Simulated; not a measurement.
The system is CsLiCr2Te2S3.

```
Cs Li Cr Te S
1.0
     3.31929    1.91639    6.87982
    -3.31929    1.91639    6.87982
     0.00000   -3.83279    6.87982
Cs Li Cr Te S
1 1 2 2 3
Direct
  0.00000 0.00000 0.00000
  0.50000 0.50000 0.50000
  0.79848 0.79848 0.79848
  0.20152 0.20152 0.20152
  0.67990 0.67990 0.67990
  0.32010 0.32010 0.32010
  0.13626 0.86374 0.50000
  0.50000 0.13626 0.86374
  0.86374 0.50000 0.13626
```

The cell was built by a generator and needn't be a form met in nature.

| Item | Value |
| --- | --- |
| Program | unnamed code |
| Task | relaxation of cell and atoms |
| Functional | PBEsol |
| Dispersion | D3(BJ) |
| Potentials or basis | built-in PAW |
| Cutoff | 420 eV (not typed: the program's choice for these potentials) |
| k mesh | 4 × 4 × 4 |
| Occupations | fermi-dirac, width 0.05 eV |
| Spin | collinear spin, ferromagnetic start |
| Starting moments | [0.0, 0.0, 3.0, 3.0, 0.0, 0.0, 0.0, 0.0, 0.0] μB |

At the start: volume 29.18 Å³/atom.

Task: How do energy, volume and symmetry change on relaxing?

Result: It ends after 14 steps and the volume is 24.80 Å³/atom (-15.0 %); space group R32 (No. 155, to 0.05 Å); moment 4.00 μB per cell.

Step by step:
```tsv
step	energy change (eV)	largest force (eV/Å)	volume (Å³)
1	0.0000	0.2313	262.58
2	-0.3780	0.2742	238.09
3	-0.5038	0.0903	221.81
4	-0.5082	0.0555	225.59
5	-0.5101	0.0436	225.35
6	-0.5188	0.0694	222.96
7	-0.5190	0.0451	224.06
8	-0.5203	0.0268	223.59
9	-0.5205	0.0273	222.97
10	-0.5208	0.0039	223.29
11	-0.5208	0.0023	223.23
12	-0.5175	0.0024	223.23
13	-0.5175	0.0059	223.19
14	-0.5175	0.0059	223.19
```

Final structure:
```
Cs Li Cr Te S
1.0
     3.23711    1.86894    6.14839
    -3.23711    1.86894    6.14839
     0.00000   -3.73789    6.14838
Cs Li Cr Te S
1 1 2 2 3
Direct
  0.00000 0.00000 0.00000
  0.50000 0.50000 0.50000
  0.79377 0.79377 0.79377
  0.20623 0.20623 0.20623
  0.66353 0.66353 0.66353
  0.33647 0.33647 0.33647
  0.13367 0.86633 0.50000
  0.50000 0.13367 0.86633
  0.86633 0.50000 0.13367
```

Caveat: the volume moved by over 15 %; the plane-wave basis is chosen anew once the cell has moved, so the energies of steps on either side of that aren't comparable; only a ferromagnetic start was run, and an antiferromagnetic order may lie lower in energy; pairwise dispersion overbinds metals, which lowers pressure and volume; the PAW data sets come from PBE, with cores solved anew for the run's functional, which leaves a small shift of forces and pressure.

A run of the PBEsol+D3(BJ) cell relaxation behind this (9 atoms in its input) needed 58 s of wall time on 8 threads of Intel Xeon 6975P-C (Granite Rapids), with a peak memory of 1.3 GiB. Launch command: `dft run input.yaml --threads 8 --pin off --max-ram 20480MiB --backend cpu --events-out ev --progress --plain --runs-dir out`. The host was shared, and the program was a development build.
